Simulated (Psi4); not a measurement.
# DSD-PBEP86/def2-TZVP (density fitting for correlation) run of SiHBr (SMILES [SiH]Br)

What is the vertical ionisation energy of SiHBr at DSD-PBEP86/def2-TZVP (density fitting for correlation)? 

The results are computed with Psi4 1.11.

**1. The structure to begin with**

SiHBr has 3 atoms, charge 0, and is taken as a singlet. SMILES: `[SiH]Br`. The coordinates come from a PBE0-D4/def2-TZVP relaxation.

Bond lengths: Si1–Br2 2.245 Å, Si1–H3 1.527 Å. Angles: Br2–Si1–H3 94.0°.

**2. The energy at DSD-PBEP86/def2-TZVP (density fitting for correlation)**

Input file brhsi.xyz:

```xyz
3
BrHSi
Si    -0.624700     0.521900    -0.296100
Br     1.340900     0.401500     0.781400
H     -0.727100    -0.988300    -0.498600
```

Input file run.py:

```python
import psi4

psi4.set_memory('1600 MB')
psi4.set_num_threads(1)
psi4.core.set_output_file('run.log', False)

with open('brhsi.xyz') as f:
    atoms = ''.join(f.readlines()[2:])
molecule = psi4.geometry('0 1\n' + atoms + 'symmetry c1\nno_reorient\nno_com')

psi4.set_options({
    'puream': True,
    'e_convergence': 1e-09,
    'd_convergence': 1e-08,
    'scf_type': 'pk',
    'dft_radial_points': 99,
    'dft_spherical_points': 590,
    'num_frozen_docc': 14,
})

e_tot = psi4.energy('dsd-pbep86/def2-TZVP')
print(f'dsd-pbep86/def2-TZVP energy: {e_tot:.10f} Eh')
```

The run is started by

```bash
$ python run.py
```

run.log:

```text
[...]
  Running in c1 symmetry.
[...]
  Nuclear repulsion =  126.973584171130412
[...]
  Multiplicity = 1
[...]
  Nalpha       = 25
  Nbeta        = 25
[...]
    Number of basis functions: 91
[...]
   @RKS iter   1: -2862.66585729727240   -1.77392e+00   1.44698e-02 DIIS/ADIIS
[...]
   @RKS iter  11: -2862.91818565874337   -8.18545e-12   4.33333e-09 DIIS
[...]
    Orbital Energies [Eh]
    ---------------------
    Doubly Occupied:
       1A   -487.519031     2A    -67.904106     3A    -64.234220
       4A    -57.741784     5A    -57.741259     6A    -57.740614
       7A     -9.445418     8A     -7.128076     9A     -7.125540
      10A     -7.123203    11A     -5.888497    12A     -4.077463
      13A     -4.075513    14A     -4.072856    15A     -2.998510
      16A     -2.997753    17A     -2.995390    18A     -2.992788
      19A     -2.992458    20A     -0.939294    21A     -0.613585
      22A     -0.450858    23A     -0.401435    24A     -0.398659
      25A     -0.316158
[...]
  @RKS Final Energy: -2862.91818565874337
   => Energetics <=
    Nuclear Repulsion Energy =            126.9735841711304118
    One-Electron Energy =               -4237.5801763228964774
    Two-Electron Energy =                1279.5670109533066352
    DFT Exchange-Correlation Energy =     -31.8786044602842047
    Empirical Dispersion Energy =           0.0000000000000000
    VV10 Nonlocal Energy =                  0.0000000000000000
    Total Energy =                      -2862.9181856587433685
[...]
 Multipole Moments:
 ------------------------------------------------------------------------------------
     Multipole            Electronic (a.u.)      Nuclear  (a.u.)        Total (a.u.)
 ------------------------------------------------------------------------------------
 L = 1.  Multiply by 2.5417464519 to convert [e a0] to [Debye]
 Dipole X            :        -71.2194078           70.7864950           -0.4329128
 Dipole Y            :        -38.5869253           38.4952330           -0.0916924
 Dipole Z            :        -43.1549546           42.9062317           -0.2487229
 Magnitude           :                                                    0.5076259
[...]
```

The script printed:

```text
dsd-pbep86/def2-TZVP energy: -2863.1117806570 Eh
```

It took 12 s on 1 thread of Intel Xeon Platinum 8259CL at 2.50GHz (Skylake/Cascade Lake), shared host; peak memory 0.72 GiB.

**3. The doublet cation**

Input file brhsi.py:

```python
import psi4

psi4.set_memory('1600 MB')
psi4.set_num_threads(1)
psi4.set_output_file('psi4.out', False)

mol = psi4.geometry("""
1 2
Si    -1.18051191     0.98624806    -0.55954791
Br     2.53393376     0.75872504     1.47663199
H     -1.37401987    -1.86761633    -0.94221745
units au
symmetry c1
""")

options = {'basis': 'def2-TZVP', 'reference': 'uks', 'puream': True, 'e_convergence': 1e-09, 'd_convergence': 1e-08, 'scf_type': 'pk', 'dft_radial_points': 99, 'dft_spherical_points': 590, 'num_frozen_docc': 14, 'maxiter': 200}
psi4.set_options(options)

E = psi4.energy('dsd-pbep86', molecule=mol)
print(f'total energy {E:.8f} hartree = {E * 27.211386:.5f} eV')
for k, v in sorted(psi4.core.scalar_variables().items()):
    print(f'{k:45s} {v:18.10f}')
```

The run is started by

```bash
$ python brhsi.py
```

psi4.out:

```text
[...]
  Running in c1 symmetry.
[...]
  Nuclear repulsion =  126.973584238758761
[...]
  Multiplicity = 2
[...]
  Nalpha       = 25
  Nbeta        = 24
[...]
    Number of basis functions: 91
[...]
   @UKS iter   1: -2862.30044279432514   -1.40850e+00   1.44494e-02 ADIIS/DIIS
[...]
   @UKS iter  17: -2862.58909659607480   -6.36646e-12   6.73764e-09 DIIS
[...]
   @S^2 Observed:                7.708235433E-01
[...]
    Orbital Energies [Eh]
    ---------------------
    Alpha Occupied:
       1A   -487.768244     2A    -68.216169     3A    -64.481687
       4A    -57.990542     5A    -57.988263     6A    -57.988114
       7A     -9.692341     8A     -7.377350     9A     -7.370105
      10A     -7.369639    11A     -6.196647    12A     -4.387268
      13A     -4.384992    14A     -4.380401    15A     -3.246213
      16A     -3.244275    17A     -3.243542    18A     -3.237503
      19A     -3.237476    20A     -1.180600    21A     -0.890262
      22A     -0.711514    23A     -0.651587    24A     -0.626822
      25A     -0.603887
    Alpha Virtual:
[...]
  @UKS Final Energy: -2862.58909659607480
   => Energetics <=
    Nuclear Repulsion Energy =            126.9735842387587610
    One-Electron Energy =               -4224.6930077666238503
    Two-Electron Energy =                1266.9193821847643449
    DFT Exchange-Correlation Energy =     -31.7890552529744390
    Empirical Dispersion Energy =           0.0000000000000000
    VV10 Nonlocal Energy =                  0.0000000000000000
    Total Energy =                      -2862.5890965960747963
[...]
 Multipole Moments:
 ------------------------------------------------------------------------------------
     Multipole            Electronic (a.u.)      Nuclear  (a.u.)        Total (a.u.)
 ------------------------------------------------------------------------------------
 L = 1.  Multiply by 2.5417464519 to convert [e a0] to [Debye]
 Dipole X            :          4.2940524           -6.8355258           -2.5414735
 Dipole Y            :          1.1833342           -1.1682352            0.0150990
 Dipole Z            :          0.0000000           -0.0000000            0.0000000
 Magnitude           :                                                    2.5415183
[...]
```

Standard output:

```text
total energy -2862.77042581 hartree = -77899.95109 eV
CURRENT ENERGY                                  -2862.7704258120
CURRENT REFERENCE ENERGY                        -2862.5890965961
DD SOLVATION ENERGY                                 0.0000000000
DFT FUNCTIONAL TOTAL ENERGY                     -2862.5890965961
DFT TOTAL ENERGY                                -2862.7704258120
DFT VV10 ENERGY                                     0.0000000000
DFT XC ENERGY                                     -31.7890552530
DOUBLE-HYBRID CORRECTION ENERGY                    -0.1813292160
DSD-PBEP86 DOUBLE-HYBRID CORRECTION ENERGY         -0.1813292160
DSD-PBEP86 TOTAL ENERGY                         -2862.7704258120
GRID ELECTRONS ALPHA                               24.9999999760
GRID ELECTRONS BETA                                23.9999999677
GRID ELECTRONS TOTAL                               48.9999999437
NUCLEAR REPULSION ENERGY                          126.9735842388
ONE-ELECTRON ENERGY                             -4224.6930077666
PCM POLARIZATION ENERGY                             0.0000000000
PE ENERGY                                           0.0000000000
SCF ITERATION ENERGY                            -2862.5890965961
SCF ITERATIONS                                     17.0000000000
SCF TOTAL ENERGY                                -2862.5890965961
TWO-ELECTRON ENERGY                              1266.9193821848
XC GRID RADIAL POINTS                              99.0000000000
XC GRID SPHERICAL POINTS                          590.0000000000
XC GRID TOTAL POINTS                           165052.0000000000
```

Run time: 15 s. Hardware: 1 thread of Intel Xeon Platinum 8259CL at 2.50GHz (Skylake/Cascade Lake), shared host; peak memory 0.72 GiB.

**4. Outcome**

Level: DSD-PBEP86/def2-TZVP (density fitting for correlation), 14 core orbitals frozen.

```
                                                                quantity           value
                                             singlet SiHBr: total energy  -2863.11178 Eh
                        singlet SiHBr: HOMO energy (SCF part's orbitals)        -8.60 eV
                        singlet SiHBr: LUMO energy (SCF part's orbitals)        -1.19 eV
                      singlet SiHBr: HOMO–LUMO gap (SCF part's orbitals)         7.41 eV
                                            doublet cation: total energy  -2862.77043 Eh
doublet cation: HOMO energy (SCF part's orbitals) (highest over α and β)       -16.43 eV
 doublet cation: LUMO energy (SCF part's orbitals) (lowest over α and β)        -9.29 eV
                                                    doublet cation: ⟨S²⟩           0.771
                      vertical ionisation energy (to the doublet cation)        9.289 eV
```

Removing an electron at fixed nuclei costs 9.29 eV (214 kcal/mol). −ε(HOMO) before ionisation, 8.60 eV, is 0.69 eV below this ionisation energy.
